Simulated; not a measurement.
# Ta2Ru: a trial structure relaxed, part 2 of 2

Aim: relax a trial structure of Ta2Ru and see where it ends.

DFT PBE, scalar-relativistic, plane waves, PAW. The steps go on from the part before.

## 5. Full relaxation

The end of the coarse run is made exact in the group found at a tolerance of 0.06 Å and reduced to its primitive cell.

Contents of input.yaml:

```yaml
crystal:
  lattice:
    - [5.3625663227, 0.0, 0.0]
    - [0.0, 5.3625663227, 0.0]
    - [0.0, 0.0, 5.3625663227]
  atoms:
    - { symbol: Ta, position: [0.25, 0.25, 0.25] }
    - { symbol: Ta, position: [0.75, 0.75, 0.25] }
    - { symbol: Ta, position: [0.25, 0.75, 0.75] }
    - { symbol: Ta, position: [0.75, 0.25, 0.75] }
    - { symbol: Ru, position: [0.0, 0.0, 0.0] }
    - { symbol: Ru, position: [0.5, 0.5, 0.5] }
basis:
  ecutwfc: 420
kpoints:
  mp_grid: { grid: [8, 8, 8] }
hamiltonian:
  xc: pbe
scf:
  occupations: { method: gaussian, width: 0.1 }
output:
  forces: true
  stress: true
  eigenvalues: true
  write_density: true
  write_potential: true
  elf: true
  volumetric_format: npy
relax:
  adjacent_minimum: "off"
  f_tol: 0.01
  max_steps: 80
  cell: { stress_tol: 0.05 }
```

The run is started by

```
dft run input.yaml --threads 1 --pin off --max-ram 2560MiB --backend cpu --events-out ev --progress --plain --runs-dir out
```

Standard output:

```text
Warning: RAYON_NUM_THREADS=1 ignored (pool sized by the plan → 1); use --threads N
Engine: dft, x86_64-unknown-linux-gnu
Pseudopotentials: kind: paw
Pseudopotential: Ta, paw, valence charge 13, recommended cutoff 420 eV (normal), Ta.paw
Pseudopotential: Ru, paw, valence charge 16, recommended cutoff 420 eV (normal), Ru.paw
Functional definition: PBE
  parameter kappa = 0.804
  parameter beta = 0.06672455060314922
  exchange = pbe_x(kappa = kappa, mu = beta*pi^2/3)
  correlation = pbe_c(beta = beta)
Crystal: 6 atoms, lattice volume = 154.212 Å³
Basis set: ecut = 420 eV, 2969 PW (Γ), exchange–correlation on 72×72×72 points (8 copies of the dense FFT grid, shifted against one another)
Bands: 51, of which v1, the nominal top of the filled ones, is band 42 counted from 1 (41 counted from 0)
Symmetry: 48 space group operations
Space group: Pn-3m (ITA 224), of the structure as read, at distance tolerance 5.4e-5 Å
k-points: 35 of 512
Non-local potential: Ta, projectors of the file, l = 0: 3, l = 1: 2, l = 2: 2, l = 3: 1
Non-local potential: Ru, projectors of the file, l = 0: 3, l = 1: 2, l = 2: 2, l = 3: 1
PAW form: soft (Blöchl's): semilocal exchange-correlation on the pseudo side does not see the compensation charge
PAW one-centre angular grid: Ta, 590 points (default); XC on 64 Gauss nodes
PAW one-centre angular grid: Ru, 590 points (default); XC on 64 Gauss nodes
Initial density: superposition of atomic densities (neutral atoms: chi_scale 0, normalization atom), corrected by the library's trained network
Initial wavefunctions: pseudopotential atomic-orbital guess
Functional: x = pbe(κ = 0.804, μ = 0.2195149727645171), c = pbe(β = 0.06672455060314922)
SCF iter   1: F=—  HF=-51472.557952 eV  |F-HF|=—  |Δ(HF+E_count)|=         —  Δρ=7.14e-3  dr2=6.20e-2  ethr=1.77e-3  ⟨swp⟩=4.7  Hψ=5906  notcnv=0
preconditioner: auto → Kerker (q_TF=auto, 2.466 Å⁻¹)  [metal: Δε(μ)=0.015 eV  Ē_g=3.719 eV  σ=0.100 eV  W_gap=0.08  n_scr=32 (ndim 8)  ℏωp=17.9 eV  f_vac=0.000  D(μ)=9.87/eV (n_scr^D=92)]
SCF iter   2: F=—  HF=-51472.553974 eV  |F-HF|=—  |Δ(HF+E_count)|=   3.98e-3  Δρ=3.87e-3  dr2=2.26e-2  ethr=7.38e-5  ⟨swp⟩=1.4  Hψ=2117  notcnv=0  defer=2
SCF iter   3: F=—  HF=-51472.549312 eV  |F-HF|=—  |Δ(HF+E_count)|=   4.66e-3  Δρ=7.56e-4  dr2=1.07e-3  ethr=2.69e-5  ⟨swp⟩=2.1  Hψ=2106  notcnv=0  defer=2
SCF iter   4: F=—  HF=-51472.549357 eV  |F-HF|=—  |Δ(HF+E_count)|=   4.49e-5  Δρ=2.15e-4  dr2=8.76e-5  ethr=1.28e-6  ⟨swp⟩=2.0  Hψ=2315  notcnv=0  defer=2
SCF iter   5: F=—  HF=-51472.549358 eV  |F-HF|=—  |Δ(HF+E_count)|=   8.35e-7  Δρ=4.79e-5  dr2=2.78e-6  ethr=1.04e-7  ⟨swp⟩=2.0  Hψ=2500  notcnv=0  defer=2
SCF iter   6: F=—  HF=-51472.549359 eV  |F-HF|=—  |Δ(HF+E_count)|=   4.46e-7  Δρ=9.25e-6  dr2=1.90e-7  ethr=3.30e-9  ⟨swp⟩=2.0  Hψ=3050  notcnv=0  defer=2
SCF iter   7: F=-51472.549359 eV  HF=-51472.549359 eV  |F-HF|=1.86e-9  |Δ(HF+E_count)|=   2.02e-9  Δρ=2.46e-6  dr2=1.52e-8  ethr=1.19e-10  ⟨swp⟩=12.9  Hψ=11793  notcnv=0
SCF 1 converged in 7 iterations: F = -51472.549359 eV  dr2 = 1.52e-8
relax step   1: F+E_penalty+E_count = -51472.54935869 eV  Δ(F+E_penalty+E_count) = +0.000e0 eV  max|allowed force component| = 8.481e-18 eV/Å  Δτ_max = 0.0000 Å  P = +0.241 GPa  Ω = 154.212 Å³  (7 SCF iters, dr2 threshold 1.00e-7 eV, accepted)
Crystal: 6 atoms, lattice volume = 154.735 Å³
Initial density: handed on by an earlier stage of this run
Initial wavefunctions: those handed on with the density
iter 1 solved again at ethr=2.97e-7 eV; its pass at ethr=3.10e-3 eV (dr2=2.49e-4 eV) is discarded
SCF iter   1: F=—  HF=-51472.549477 eV  |F-HF|=—  |Δ(HF+E_count)|=         —  Δρ=3.02e-4  dr2=2.70e-4  ethr=2.97e-7  ⟨swp⟩=2.0  Hψ=7829  notcnv=0
preconditioner: auto → Kerker (q_TF=auto, 2.464 Å⁻¹)  [metal: Δε(μ)=0.004 eV  Ē_g=3.715 eV  σ=0.100 eV  W_gap=0.02  n_scr=32 (ndim 8)  ℏωp=17.9 eV  f_vac=0.000  D(μ)=10.21/eV (n_scr^D=92)]
SCF iter   2: F=—  HF=-51472.549452 eV  |F-HF|=—  |Δ(HF+E_count)|=   2.47e-5  Δρ=1.20e-4  dr2=3.73e-5  ethr=2.97e-7  ⟨swp⟩=2.0  Hψ=1889  notcnv=0
SCF iter   3: F=—  HF=-51472.549427 eV  |F-HF|=—  |Δ(HF+E_count)|=   2.59e-5  Δρ=2.65e-5  dr2=1.66e-6  ethr=4.44e-8  ⟨swp⟩=2.0  Hψ=2270  notcnv=0
iter 4 did not close the SCF: its close was put off for the readings that it lacked (scf_convergence_deferred on its scf_iter line)
SCF iter   4: F=-51472.549426 eV  HF=-51472.549426 eV  |F-HF|=2.39e-8  |Δ(HF+E_count)|=   2.59e-7  Δρ=6.08e-6  dr2=8.46e-8  ethr=1.97e-9  ⟨swp⟩=2.0  Hψ=2419  notcnv=0
iter 5 did not close the SCF: its close was put off for the readings that it lacked (scf_convergence_deferred on its scf_iter line)
SCF iter   5: F=-51472.549426 eV  HF=-51472.549426 eV  |F-HF|=3.09e-9  |Δ(HF+E_count)|=   7.81e-9  Δρ=2.19e-6  dr2=1.11e-8  ethr=1.01e-10  ⟨swp⟩=2.0  Hψ=3160  notcnv=0
SCF iter   6: F=-51472.549426 eV  HF=-51472.549426 eV  |F-HF|=5.09e-11  |Δ(HF+E_count)|=  6.18e-10  Δρ=4.93e-7  dr2=4.27e-10  ethr=1.32e-11  ⟨swp⟩=6.7  Hψ=10504  notcnv=0
SCF 2 converged in 6 iterations: F = -51472.549426 eV  dr2 = 4.27e-10
relax step   2: F+E_penalty+E_count = -51472.54942630 eV  Δ(F+E_penalty+E_count) = -6.761e-5 eV  max|allowed force component| = 1.133e-16 eV/Å  Δτ_max = 0.0000 Å  P = -0.114 GPa  Ω = 154.735 Å³  energy of the carried Pulay correction = -1.370e-4 eV  (6 SCF iters, dr2 threshold 1.45e-7 eV, accepted)
Crystal: 6 atoms, lattice volume = 154.566 Å³
iter 1 solved again at ethr=3.17e-8 eV; its pass at ethr=3.10e-3 eV (dr2=2.66e-5 eV) is discarded
SCF iter   1: F=—  HF=-51472.549551 eV  |F-HF|=—  |Δ(HF+E_count)|=         —  Δρ=9.81e-5  dr2=2.84e-5  ethr=3.17e-8  ⟨swp⟩=2.0  Hψ=7824  notcnv=0
preconditioner: auto → Kerker (q_TF=auto, 2.465 Å⁻¹)  [metal: Δε(μ)=0.001 eV  Ē_g=3.716 eV  σ=0.100 eV  W_gap=0.01  n_scr=32 (ndim 8)  ℏωp=17.9 eV  f_vac=0.000  D(μ)=10.20/eV (n_scr^D=92)]
SCF iter   2: F=—  HF=-51472.549532 eV  |F-HF|=—  |Δ(HF+E_count)|=   1.91e-5  Δρ=3.87e-5  dr2=3.91e-6  ethr=3.17e-8  ⟨swp⟩=2.0  Hψ=1903  notcnv=0
SCF iter   3: F=—  HF=-51472.549531 eV  |F-HF|=—  |Δ(HF+E_count)|=   5.85e-7  Δρ=8.53e-6  dr2=1.71e-7  ethr=4.66e-9  ⟨swp⟩=2.0  Hψ=2265  notcnv=0
iter 4 did not close the SCF: its close was put off for the readings that it lacked (scf_convergence_deferred on its scf_iter line)
SCF iter   4: F=-51472.549531 eV  HF=-51472.549531 eV  |F-HF|=2.20e-9  |Δ(HF+E_count)|=   2.79e-8  Δρ=1.96e-6  dr2=8.91e-9  ethr=2.04e-10  ⟨swp⟩=2.0  Hψ=2420  notcnv=0
iter 5 did not close the SCF: its close was put off for the readings that it lacked (scf_convergence_deferred on its scf_iter line)
SCF iter   5: F=-51472.549531 eV  HF=-51472.549531 eV  |F-HF|=3.13e-10  |Δ(HF+E_count)|=  8.80e-10  Δρ=7.06e-7  dr2=1.11e-9  ethr=1.06e-11  ⟨swp⟩=2.0  Hψ=2283  notcnv=0
SCF iter   6: F=-51472.549531 eV  HF=-51472.549531 eV  |F-HF|=6.55e-11  |Δ(HF+E_count)|=  3.64e-11  Δρ=1.83e-7  dr2=5.63e-11  ethr=1.33e-12  ⟨swp⟩=5.7  Hψ=9858  notcnv=0
SCF 3 converged in 6 iterations: F = -51472.549531 eV  dr2 = 5.63e-11
relax step   3: F+E_penalty+E_count = -51472.54953105 eV  Δ(F+E_penalty+E_count) = -1.047e-4 eV  max|allowed force component| = 4.857e-17 eV/Å  Δτ_max = 0.0000 Å  P = -0.000 GPa  Ω = 154.566 Å³  energy of the carried Pulay correction = -9.281e-5 eV  (6 SCF iters, accepted)
Initial wavefunctions: pseudopotential atomic-orbital guess (no wavefunctions were taken with the density)
iter 1 solved again at ethr=2.56e-7 eV; its pass at ethr=3.10e-3 eV (dr2=2.15e-4 eV) is discarded
SCF iter   1: F=—  HF=-51472.549647 eV  |F-HF|=—  |Δ(HF+E_count)|=         —  Δρ=4.74e-6  dr2=1.18e-8  ethr=2.56e-7  ⟨swp⟩=3.2  Hψ=11126  notcnv=0
eigensolver tolerance schedule: the retry pair's looser diagonalisation over-reported the residual by 18254.90 of it (diagonalisation noise at an unbounded share of the residual, at the tolerance the schedule requests for it); recorded, not acted on — ethr = c·dr2/N_el stays at c = 1.0e-1
SCF iter   2: F=—  HF=-51472.549629 eV  |F-HF|=—  |Δ(HF+E_count)|=   1.81e-5  Δρ=2.79e-6  dr2=5.32e-9  ethr=1.40e-11  ⟨swp⟩=3.3  Hψ=3979  notcnv=0
SCF iter   3: F=—  HF=-51472.549629 eV  |F-HF|=—  |Δ(HF+E_count)|=  2.47e-10  Δρ=1.50e-6  dr2=1.15e-9  ethr=6.33e-12  ⟨swp⟩=1.0  Hψ=1785  notcnv=0
iter 4 did not close the SCF: its close was put off for the readings that it lacked (scf_convergence_deferred on its scf_iter line)
SCF iter   4: F=-51472.549629 eV  HF=-51472.549629 eV  |F-HF|=0.00e0  |Δ(HF+E_count)|=  1.60e-10  Δρ=1.02e-7  dr2=1.14e-11  ethr=1.37e-12  ⟨swp⟩=2.1  Hψ=2383  notcnv=0
iter 5 did not close the SCF: its close was put off for the readings that it lacked (scf_convergence_deferred on its scf_iter line)
SCF iter   5: F=-51472.549629 eV  HF=-51472.549629 eV  |F-HF|=2.91e-11  |Δ(HF+E_count)|=  2.91e-11  Δρ=3.54e-8  dr2=2.26e-12  ethr=1.00e-12  ⟨swp⟩=1.0  Hψ=1785  notcnv=0
iter 6 did not close the SCF: its close was put off for the readings that it lacked (scf_convergence_deferred on its scf_iter line)
SCF iter   6: F=-51472.549629 eV  HF=-51472.549629 eV  |F-HF|=7.28e-12  |Δ(HF+E_count)|=  1.46e-11  Δρ=9.00e-9  dr2=1.57e-13  ethr=1.00e-12  ⟨swp⟩=1.0  Hψ=1785  notcnv=0
iter 7 did not close the SCF: its close was put off for the readings that it lacked (scf_convergence_deferred on its scf_iter line)
SCF iter   7: F=-51472.549629 eV  HF=-51472.549629 eV  |F-HF|=7.28e-12  |Δ(HF+E_count)|=  2.18e-11  Δρ=4.94e-9  dr2=1.98e-14  ethr=1.00e-12  ⟨swp⟩=1.0  Hψ=1785  notcnv=0
SCF iter   8: F=-51472.549629 eV  HF=-51472.549629 eV  |F-HF|=7.28e-12  |Δ(HF+E_count)|=  1.46e-11  Δρ=2.37e-9  dr2=9.81e-15  ethr=1.00e-12  ⟨swp⟩=3.3  Hψ=5615  notcnv=0
SCF 4 converged in 8 iterations: F = -51472.549629 eV  dr2 = 9.81e-15
relax step   4: F+E_penalty+E_count = -51472.54962931 eV  Δ(F+E_penalty+E_count) = -9.827e-5 eV  max|allowed force component| = 4.780e-17 eV/Å  Δτ_max = 0.0000 Å  P = -0.000 GPa  Ω = 154.566 Å³  stress off target by 2.05e-4 GPa  SCF on the basis re-selected at this cell (its energy is not comparable with the rows above)  (8 SCF iters)
basis re-selected at this cell: Δ(F+E_penalty+E_count) = -9.827e-5 eV, ΔP = +0.000 GPa vs the last step (what re-selecting the basis moved, of the pressure what is left beyond the Pulay correction that the steps carried, after the strain that the cell walked since its last selection, with what the two solves' SCF thresholds leave and, on support functions, any second-order correction that the steps lacked; it is no measure of the basis error at this ecutwfc). This SCF's stress stands 2.05e-4 GPa from its target on what of the cell is left free (relax.cell.stress_tol is 5.00e-2 GPa) and its largest allowed force component is 4.78e-17 eV/Å (relax.f_tol is 1.00e-2 eV/Å): within both
SCF converged after 8 iterations
Free energy (F): -51472.549629 eV
Harris-Foulkes:  -51472.549629 eV  (|F-HF|=7.28e-12)
Internal energy: -51472.498652 eV  (E = F + TS)
E sigma→0 (E₀):  -51472.524141 eV
Entropy (-TS):   -0.050977 eV (-8.496 meV/atom)
Fermi energy:    11.991445 eV
--- Per-component energies (eV) ---
  E_band       = -1288.564800
  E_kinetic    = 2485.419802
  E_local      = -8460.849356  (includes V_loc(G=0)·N_el)
  E_nonlocal   = 753.855347
  E_hartree    = 3054.293058
  E_xc         = -1242.069740
  E_vxc        = -1277.341638  (∫ρ·V_xc dr)
  E_paw        = -40510.227458  (= ΣΔE_a)
  E_vpaw       = -898.235383  (= ΣTr[D̂ρ^β])
  E_aug_tail   = 0.000318  (compensation charges beyond the density's cutoff)
  E_ewald      = -7552.920623
  E_smearing   = -0.050977  (= −TS)
  E_closure    = -0.000000  (closes the sum)
  Σ components = -51472.549629   (vs F -51472.549629, Δ=0.00e0)
--- Forces (eV/Å), atoms counted from 1 ---
  atom   1  Ta     0.00000000     0.00000000     0.00000000
  atom   2  Ta    -0.00000000    -0.00000000    -0.00000000
  atom   3  Ta    -0.00000000     0.00000000     0.00000000
  atom   4  Ta    -0.00000000    -0.00000000     0.00000000
  atom   5  Ru     0.00000000     0.00000000    -0.00000000
  atom   6  Ru    -0.00000000    -0.00000000     0.00000000
  max |Σ_I F_I| component: 1.85e-17 eV/Å
--- Stress (GPa, compression-positive) ---
       -0.000205       0.000000      -0.000000
        0.000000      -0.000205      -0.000000
       -0.000000      -0.000000      -0.000205
  P = ⅓ Tr σ = -0.0002 GPa (-0.002 kbar)
--- Band table (eV; the first three rows and the last of 35) ---
  k-point 0: bands = ["-60.7036", "-60.6868", "-56.7175", "-56.7175", "-56.7175", "-56.6959", "-30.9754", "-30.9754", "-30.9754", "-30.8476", "-30.8476", "-30.8476", "-23.3040", "-23.1996", "-23.1996", "-23.1553", "-23.1553", "-23.1553", "-23.1529", "-23.1529", "-23.1529", "-23.0742", "-23.0742", "-23.0742", "5.8206", "7.3754", "7.3754", "7.3754", "7.5271", "7.5271", "9.1073", "9.1073", "9.9642", "9.9642", "9.9642", "10.1969", "10.1969", "10.1969", "10.2906", "11.8236", "11.8236", "12.2300", "12.2300", "12.2300", "12.3499", "13.4684", "13.4684", "13.4684", "14.2149", "14.2149", "14.2738"]
  k-point 1: bands = ["-60.7029", "-60.6874", "-56.7176", "-56.7176", "-56.7167", "-56.6967", "-30.9753", "-30.9753", "-30.9707", "-30.8526", "-30.8478", "-30.8478", "-23.2960", "-23.1979", "-23.1970", "-23.1570", "-23.1558", "-23.1549", "-23.1549", "-23.1514", "-23.1514", "-23.0818", "-23.0761", "-23.0761", "5.9254", "7.4225", "7.4287", "7.4287", "7.5702", "7.5764", "9.0159", "9.0599", "9.5648", "9.5648", "9.7096", "9.7193", "10.6369", "10.6369", "10.7776", "11.8049", "11.8618", "11.9986", "12.2692", "12.2692", "12.6847", "13.4073", "13.4073", "13.4841", "13.5365", "13.8484", "14.1602"]
  k-point 2: bands = ["-60.7011", "-60.6892", "-56.7175", "-56.7175", "-56.7144", "-56.6990", "-30.9750", "-30.9750", "-30.9571", "-30.8668", "-30.8482", "-30.8482", "-23.2735", "-23.1931", "-23.1895", "-23.1647", "-23.1618", "-23.1547", "-23.1547", "-23.1468", "-23.1468", "-23.1028", "-23.0809", "-23.0809", "6.2350", "7.5538", "7.5794", "7.5794", "7.6973", "7.7124", "8.7798", "8.8951", "9.1041", "9.1190", "9.1190", "9.2453", "11.1944", "11.1944", "11.2266", "11.7937", "11.8205", "11.9763", "12.3881", "12.3881", "13.0025", "13.0653", "13.1602", "13.2113", "13.2113", "13.8137", "13.8137"]
  k-point 34: bands = ["-60.7035", "-60.6868", "-56.7183", "-56.7183", "-56.7183", "-56.6936", "-30.9760", "-30.9760", "-30.9760", "-30.8473", "-30.8473", "-30.8473", "-23.3072", "-23.1942", "-23.1942", "-23.1942", "-23.1449", "-23.1449", "-23.1392", "-23.1392", "-23.1392", "-23.0848", "-23.0848", "-23.0848", "7.6723", "7.6723", "7.6723", "7.6771", "7.6771", "8.2058", "9.0429", "9.0429", "9.0429", "9.5207", "9.5207", "9.5207", "9.7148", "9.7148", "11.0391", "11.8402", "11.8402", "11.8402", "12.0427", "12.0427", "12.0427", "12.2960", "12.2960", "12.2960", "13.5534", "13.5534", "13.5534"]
--- Relaxed structure (3 steps of the walk, 3 accepted, 1 SCFs on fresh bases) ---
  F+E_penalty+E_count = -51472.54962931 eV   max|allowed force component| = 4.780e-17 eV/Å   (the final SCF, on the basis selected at the relaxed cell)
  cell:  # Å, volume = 154.5662 Å³
    - [5.366669687073271, 4.012354050806742e-34, -2.246918268451775e-34]
    - [4.012354050806742e-34, 5.366669687073271, -2.407412430484045e-35]
    - [-2.246918268451775e-34, 8.024708101613482e-36, 5.366669687073271]
  atoms:
    - { symbol: Ta, position: [0.25, 0.25, 0.25] }
    - { symbol: Ta, position: [0.7499999999999999, 0.7499999999999999, 0.25] }
    - { symbol: Ta, position: [0.25, 0.7499999999999999, 0.7499999999999999] }
    - { symbol: Ta, position: [0.7499999999999999, 0.25, 0.7499999999999999] }
    - { symbol: Ru, position: [1.6795874204558706e-35, 1.3873158275691187e-36, 1.1593439851174512e-35] }
    - { symbol: Ru, position: [0.5, 0.5, 0.5] }
```

It took 2.2 min on 1 thread of Intel Xeon at 2.50GHz (Skylake/Cascade Lake), shared host; peak memory 0.55 GiB.

Step by step:

| step | E - E(step 1) (eV/cell) | largest force component (eV/Å) | pressure (GPa) | volume (Å³) |
| --- | --- | --- | --- | --- |
| 1 | 0.0000 | 0.0000 | 0.24 | 154.21 |
| 2 | -0.0001 | 0.0000 | -0.11 | 154.74 |
| 3 | -0.0002 | 0.0000 | 0.00 | 154.57 |
| 4 | -0.0003 | 0.0000 | 0.00 | 154.57 |

Step 1 is the start. Step 4 repeats the geometry before it on a plane-wave basis chosen anew for that cell, so its energy need not be comparable with the rows above.

|  | before | after | change |
| --- | --- | --- | --- |
| a (Å) | 5.363 | 5.367 | +0.1 % |
| b (Å) | 5.363 | 5.367 | +0.1 % |
| c (Å) | 5.363 | 5.367 | +0.1 % |
| volume (Å³/atom) | 25.70 | 25.76 | +0.2 % |
| shortest distance (Å) | 2.322 | 2.324 | +0.1 % |
| space group (0.01 Å) | Pn-3m | Pn-3m | same |

The run keeps the 48 symmetry operations of the start, so it could not have lowered the symmetry.

Density in a lattice plane of the grid's cell (edges 5.37 and 5.37 Å, at 0.250 of the third edge), which holds Ta.

Values in e/Å³, 12 rows by 12 columns:
```
0.26 0.18 0.13 0.09 0.08 0.08 0.11 0.20 0.59 1.05 0.70 0.36
0.22 0.13 0.08 0.06 0.06 0.08 0.14 0.59 3.05 4.11 2.98 0.70
0.18 0.09 0.06 0.05 0.06 0.09 0.19 1.05 4.32 3.54 4.11 1.05
0.13 0.08 0.06 0.06 0.08 0.13 0.23 0.68 3.09 4.32 3.05 0.59
0.11 0.08 0.08 0.09 0.13 0.18 0.25 0.36 0.68 1.05 0.59 0.20
0.10 0.11 0.14 0.19 0.23 0.25 0.27 0.25 0.23 0.19 0.14 0.11
0.11 0.20 0.59 1.05 0.68 0.36 0.25 0.18 0.13 0.09 0.08 0.08
0.13 0.59 3.05 4.32 3.09 0.68 0.23 0.13 0.08 0.06 0.06 0.08
0.18 1.05 4.11 3.54 4.32 1.05 0.19 0.09 0.06 0.05 0.06 0.09
0.22 0.70 2.98 4.11 3.05 0.59 0.14 0.08 0.06 0.06 0.08 0.13
0.26 0.36 0.70 1.05 0.59 0.20 0.11 0.08 0.08 0.09 0.13 0.18
0.27 0.26 0.22 0.18 0.13 0.11 0.10 0.11 0.13 0.18 0.22 0.26
```
Columns run along the first of these edges and rows up along the second, over one cell in 12 and 12 even steps from the bottom left corner. Atoms in the plane (fractional): Ta at (0.25, 0.25), Ta at (0.75, 0.75).

ELF in the same plane.

Ten even steps from '0' (0.07) to '9' (0.74):
```
433433222234431111222334
443332222233211256764333
343221111222112799998532
233211001122114996468842
122210001222115982028851
122110011233224896369841
122211112233323589999621
233222223334433346765211
443222233433444322211113
443211123444344432111234
431111222344433433222234
211256764333443332222233
112699998532333221111222
114896369842233211001122
115882028951122210001222
224886469941122110011233
323589999721122211112234
433346765211233222223334
443322211113443222233433
344432111234443211123444
```
Columns run along the first of these edges and rows up along the second, over one cell in 24 and 20 even steps from the bottom left corner. Atoms in the plane (fractional): Ta at (0.25, 0.25), Ta at (0.75, 0.75).

Both are smooth fields of the valence electrons: close to the nuclei they are not physical.

## 6. Changing settings: chi_scale 0.0

Contents of input.yaml:

```yaml
crystal:
  lattice:
    - [5.3666696871, 0.0, 0.0]
    - [0.0, 5.3666696871, 0.0]
    - [0.0, 0.0, 5.3666696871]
  atoms:
    - { symbol: Ta, position: [0.25, 0.25, 0.25] }
    - { symbol: Ta, position: [0.75, 0.75, 0.25] }
    - { symbol: Ta, position: [0.25, 0.75, 0.75] }
    - { symbol: Ta, position: [0.75, 0.25, 0.75] }
    - { symbol: Ru, position: [0.0, 0.0, 0.0] }
    - { symbol: Ru, position: [0.5, 0.5, 0.5] }
basis:
  ecutwfc: 420
kpoints:
  mp_grid: { grid: [8, 8, 8] }
hamiltonian:
  xc: pbe
scf:
  occupations: { method: gaussian, width: 0.1 }
  initial_density: { chi_scale: 0.0 }
output:
  forces: true
  eigenvalues: true
  stress: true
```

The run is started by

```
dft run input.yaml --threads 1 --pin off --max-ram 2560MiB --backend cpu --events-out ev --progress --plain --runs-dir out
```

Standard output (excerpt; [...] marks lines left out):

```text
Warning: RAYON_NUM_THREADS=1 ignored (pool sized by the plan → 1); use --threads N
[...]
[... 4 set-up lines as earlier in the session ...]
[...]
Crystal: 6 atoms, lattice volume = 154.566 Å³
[...]
  atom   3  Ta     0.00000000     0.00000000    -0.00000000
  atom   4  Ta     0.00000000    -0.00000000     0.00000000
  atom   5  Ru    -0.00000000    -0.00000000     0.00000000
  atom   6  Ru    -0.00000000     0.00000000     0.00000000
[...]
--- Stress (GPa, compression-positive) ---
       -0.000002       0.000000       0.000000
        0.000000      -0.000002       0.000000
        0.000000       0.000000      -0.000002
  P = ⅓ Tr σ = -0.0000 GPa (-0.000 kbar)
--- Band table (eV; the first three rows and the last of 35) ---
[...]
```

Run time: 28 s. Hardware: 1 thread of Intel Xeon at 2.50GHz (Skylake/Cascade Lake), shared host; peak memory 0.51 GiB.

| run | ending | energy change | pressure (GPa) | gap (eV) | force (eV/Å) | cycles | time |
| --- | --- | --- | --- | --- | --- | --- | --- |
| step 5 | converged | 0 | 0.0 | 0.00 | 0.00 | - | 2.2 min |
| variant | converged | 0.0 meV/atom | 0.0 | 0.00 | 0.00 | 8 | 28 s |

The changed start doesn't alter the result here (within 0.5 meV/atom).

## 7. What came out

What follows sums up all 2 parts. Changes of volume or cell count from the first structure of part 1.

```
                              quantity                                                                      value
symmetry at the end (tolerance 0.05 Å)                                                space group Pn-3m (No. 224)
                     conventional cell  a = 5.367 Å, b = 5.367 Å, c = 5.367 Å, α = 90.00°, β = 90.00°, γ = 90.00°
                                volume                                                              25.76 Å³/atom
              energy over the elements                                                              +2.31 eV/atom
                       gap on the mesh                                                               none (metal)
```

What this shows: The space group Pn-3m (No. 224) is kept, and the volume per atom grows by 50.4 % from the first guess. With a positive formation energy it can't be a ground state. No finished test with a distortion of lower symmetry is shown, so the end may be a saddle point. The runs treat Ta without spin-orbit coupling. Other magnetic orders were not searched.
